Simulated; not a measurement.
# A two-dimensional sheet of HfSeS of the 1H type: thickness against lattice constant

Aim: map the energy of a two-dimensional sheet of HfSeS of the 1H type (3 atoms in the cell) over two coordinates, and find its wells, ridges and stiffness.

Program: an electronic-structure code. Level of theory: DFT PBE+D3(BJ), scalar-relativistic, plane waves, PAW. These are calculated values, not measurements.

17 further runs of the same task are left out: 17 set aside as unsound or not needed.

## 1. The system as given

It takes space group P3m1 (No. 156, trigonal). The conventional cell has a = 3.697 Å, b = 3.697 Å, c = 32.000 Å, α = 90.00°, β = 90.00°, γ = 120.00°. Hf (site symmetry 3m) is surrounded by 3 S at 2.75 Å and 3 Se at 2.75 Å. Around S (site symmetry 3m) lie 3 Hf at 2.75 Å. Around Se (site symmetry 3m) lie 3 Hf at 2.75 Å.

Coordinates:

```xyz
3
Lattice="3.6971 0.0000 0.0000 -1.8485 3.2017 0.0000 0.0000 0.0000 32.0000" Properties=species:S:1:pos:R:3 pbc="T T T"
Hf    0.0000    0.0000   16.0000
S     0.0000    2.1345   17.7354
Se    0.0000    2.1345   14.2646
```

## 2. A first look at the start

input.yaml reads:

```yaml
crystal:
  lattice:
    - [3.697058, 0.0, 0.0]
    - [-1.848529, 3.2017461473, 0.0]
    - [0.0, 0.0, 32.0]
  atoms:
    - { symbol: Hf, position: [0.0, 0.0, 0.5] }
    - { symbol: S, position: [0.3333333333, 0.6666666667, 0.5542324784] }
    - { symbol: Se, position: [0.3333333333, 0.6666666667, 0.4457675216] }
  periodic: [true, true, false]
basis:
  ecutwfc: 420
kpoints:
  mp_grid: { grid: [6, 6, 1] }
hamiltonian:
  xc: pbe
  dispersion: d3bj
scf:
  occupations: { method: gaussian, width: 0.1 }
output:
  forces: true
  stress: true
  eigenvalues: true
```

On the command line:

```sh
> dft run input.yaml --threads 1 --pin off --max-ram 3072MiB --backend cpu --events-out ev --progress --plain --runs-dir out
```

What it wrote:

```text
Warning: RAYON_NUM_THREADS=1 ignored (pool sized by the plan → 1); use --threads N
Engine: dft, aarch64-unknown-linux-gnu
Pseudopotentials: kind: paw
Pseudopotential: Hf, paw, valence charge 26, recommended cutoff 420 eV (normal), Hf.paw
Pseudopotential: S, paw, valence charge 6, recommended cutoff 420 eV (normal), S.paw
Pseudopotential: Se, paw, valence charge 16, recommended cutoff 420 eV (normal), Se.paw
Functional definition: PBE
  parameter kappa = 0.804
  parameter beta = 0.06672455060314922
  exchange = pbe_x(kappa = kappa, mu = beta*pi^2/3)
  correlation = pbe_c(beta = beta)
Crystal: 3 atoms, lattice volume = 378.785 Å³
Basis set: ecut = 420 eV, 7427 PW (Γ), exchange–correlation on 50×50×432 points (8 copies of the dense FFT grid, shifted against one another)
Bands: 29, of which v1, the nominal top of the filled ones, is band 24 counted from 1 (23 counted from 0)
Symmetry: 6 space group operations
Space group: P3m1 (ITA 156), of the structure as read, at distance tolerance 7.2e-5 Å
k-points: 7 of 36 (time reversal used)
Non-local potential: Hf, projectors of the file, l = 0: 3, l = 1: 2, l = 2: 2, l = 3: 3
Non-local potential: S, projectors of the file, l = 0: 2, l = 1: 2, l = 2: 2
Non-local potential: Se, projectors of the file, l = 0: 2, l = 1: 2, l = 2: 3, l = 3: 1
PAW form: soft (Blöchl's): semilocal exchange-correlation on the pseudo side does not see the compensation charge
PAW one-centre angular grid: Hf, 590 points (default); XC on 64 Gauss nodes
PAW one-centre angular grid: S, 110 points (default); XC on 64 Gauss nodes
PAW one-centre angular grid: Se, 590 points (default); XC on 64 Gauss nodes
Initial density: superposition of atomic densities (neutral atoms: chi_scale 0, normalization atom), corrected by the library's trained network
Initial wavefunctions: pseudopotential atomic-orbital guess
Functional: x = pbe(κ = 0.804, μ = 0.2195149727645171), c = pbe(β = 0.06672455060314922)
SCF iter   1: F=—  HF=-22096.595077 eV  |F-HF|=—  |Δ(HF+E_count)|=         —  Δρ=1.67e-3  dr2=1.50e-2  ethr=1.77e-3  ⟨swp⟩=12.6  Hψ=1239  notcnv=0
preconditioner: auto → Resta (q_TF=auto, 1.934 Å⁻¹)  ε∞=1.8  [insulator: Δε(μ)=1.049 eV  Ē_g=11.546 eV  σ=0.100 eV  W_gap=1.00  n_scr=18 (ndim 8)  ℏωp=10.5 eV  f_vac=0.782  D(μ)=0.00/eV (n_scr^D=0)  ε∞_Penn≈1.8  vacuum switching on, ρ_ref=9.7e-3 e/Å³]
SCF iter   2: F=—  HF=-22096.604610 eV  |F-HF|=—  |Δ(HF+E_count)|=   9.53e-3  Δρ=1.37e-3  dr2=5.01e-2  ethr=3.12e-5  ⟨swp⟩=3.1  Hψ=485  notcnv=0  defer=6
SCF iter   3: F=—  HF=-22096.601759 eV  |F-HF|=—  |Δ(HF+E_count)|=   2.85e-3  Δρ=8.21e-4  dr2=8.52e-3  ethr=3.12e-5  ⟨swp⟩=2.9  Hψ=284  notcnv=0  defer=6
SCF iter   4: F=—  HF=-22096.602800 eV  |F-HF|=—  |Δ(HF+E_count)|=   1.04e-3  Δρ=2.60e-4  dr2=8.93e-4  ethr=1.78e-5  ⟨swp⟩=2.4  Hψ=263  notcnv=0  defer=6
SCF iter   5: F=—  HF=-22096.602906 eV  |F-HF|=—  |Δ(HF+E_count)|=   1.06e-4  Δρ=7.99e-5  dr2=3.94e-5  ethr=1.86e-6  ⟨swp⟩=2.9  Hψ=294  notcnv=0  defer=6
SCF iter   6: F=—  HF=-22096.603005 eV  |F-HF|=—  |Δ(HF+E_count)|=   9.89e-5  Δρ=3.33e-5  dr2=3.08e-6  ethr=8.20e-8  ⟨swp⟩=2.9  Hψ=397  notcnv=0  defer=3
SCF iter   7: F=—  HF=-22096.603010 eV  |F-HF|=—  |Δ(HF+E_count)|=   4.76e-6  Δρ=8.88e-6  dr2=1.99e-7  ethr=6.43e-9  ⟨swp⟩=3.1  Hψ=357  notcnv=0  defer=3
SCF iter   8: F=-22096.603011 eV  HF=-22096.603011 eV  |F-HF|=4.16e-8  |Δ(HF+E_count)|=   8.73e-7  Δρ=2.30e-6  dr2=1.55e-8  ethr=2.08e-10  ⟨swp⟩=15.0  Hψ=1186  notcnv=0
SCF 1 converged in 8 iterations: F = -22096.603011 eV  dr2 = 1.55e-8
SCF converged after 8 iterations
Free energy (F): -22096.603011 eV
Harris-Foulkes:  -22096.603011 eV  (|F-HF|=4.16e-8)
Internal energy: -22096.603011 eV  (E = F + TS)
E sigma→0 (E₀):  -22096.603011 eV
Fermi energy:    -6.180028 eV
--- Per-component energies (eV) ---
  E_band       = -1322.067217
  E_kinetic    = 638.413433
  E_local      = -124956.596231  (includes V_loc(G=0)·N_el)
  E_nonlocal   = -1812.291697
  E_hartree    = 61806.604564
  E_xc         = -497.878077
  E_vxc        = -447.128533  (∫ρ·V_xc dr)
  E_paw        = -9436.708937  (= ΣΔE_a)
  E_vpaw       = 1642.346784  (= ΣTr[D̂ρ^β])
  E_aug_tail   = -0.000581  (compensation charges beyond the density's cutoff)
  E_ewald      = 52162.531968
  E_disp       = -0.677451  (pairwise vdW)
  E_smearing   = -0.000000  (= −TS)
  E_closure    = 0.000000  (closes the sum)
  Σ components = -22096.603011   (vs F -22096.603011, Δ=0.00e0)
--- Forces (eV/Å), atoms counted from 1 ---
  atom   1  Hf     0.00000000    -0.00000000     1.54908761
  atom   2  S     -0.00000000    -0.00000000    -2.43250495
  atom   3  Se     0.00000000    -0.00000000     0.88341438
  max |Σ_I F_I| component: 2.96e-6 eV/Å
--- 2D stress c σ (N/m, compression-positive) ---
       -4.904909       0.000000       0.000000
        0.000000      -4.904909       0.000000
        0.000000       0.000000       0.000000
  P = ½ c Tr σ = -4.9049 N/m
--- Band table (eV; the first three rows and the last of 7) ---
  k-point 0: bands = ["-68.7209", "-52.8473", "-52.8473", "-52.8288", "-52.8288", "-52.8206", "-37.2828", "-37.2828", "-37.2384", "-18.9730", "-18.7128", "-18.7069", "-18.6719", "-18.6719", "-18.6648", "-18.6648", "-18.6373", "-17.7076", "-10.4260", "-7.4986", "-7.4986", "-7.0783", "-6.7043", "-6.7043", "-4.3955", "-3.0388", "-3.0388", "-2.6303", "-2.6303"]
  k-point 1: bands = ["-68.7198", "-52.8473", "-52.8470", "-52.8288", "-52.8288", "-52.8205", "-37.3165", "-37.2907", "-37.2320", "-18.8431", "-18.7169", "-18.7054", "-18.6733", "-18.6709", "-18.6699", "-18.6653", "-18.5462", "-17.6070", "-10.0889", "-8.4399", "-7.6665", "-7.3390", "-7.0897", "-6.8315", "-4.8371", "-3.0328", "-3.0183", "-2.7626", "-2.2011"]
  k-point 2: bands = ["-68.7176", "-52.8472", "-52.8466", "-52.8290", "-52.8289", "-52.8202", "-37.3832", "-37.3065", "-37.2191", "-18.7466", "-18.7250", "-18.7070", "-18.6788", "-18.6714", "-18.6664", "-18.6655", "-18.1695", "-17.3781", "-9.9572", "-9.1988", "-8.7093", "-7.6771", "-7.0712", "-7.0391", "-5.5757", "-2.7653", "-2.6095", "-2.2466", "-1.5157"]
  k-point 6: bands = ["-68.7159", "-52.8467", "-52.8467", "-52.8290", "-52.8289", "-52.8201", "-37.3831", "-37.3684", "-37.2095", "-18.7313", "-18.7199", "-18.7094", "-18.6799", "-18.6711", "-18.6704", "-18.6657", "-17.8165", "-17.1642", "-9.6296", "-9.5498", "-8.8738", "-8.7375", "-8.0788", "-7.2309", "-4.8195", "-3.3587", "-1.8090", "-1.7700", "-1.0676"]
```

Wall time 7.7 s (1 thread of Arm Neoverse V1, shared host); peak memory 0.48 GiB.

From the probe: largest force 2.43 eV/Å, gap on this mesh 1.05 eV. Stress or forces are large, so a loose relaxation on a coarse mesh comes first.

[end of part 1 of 4]
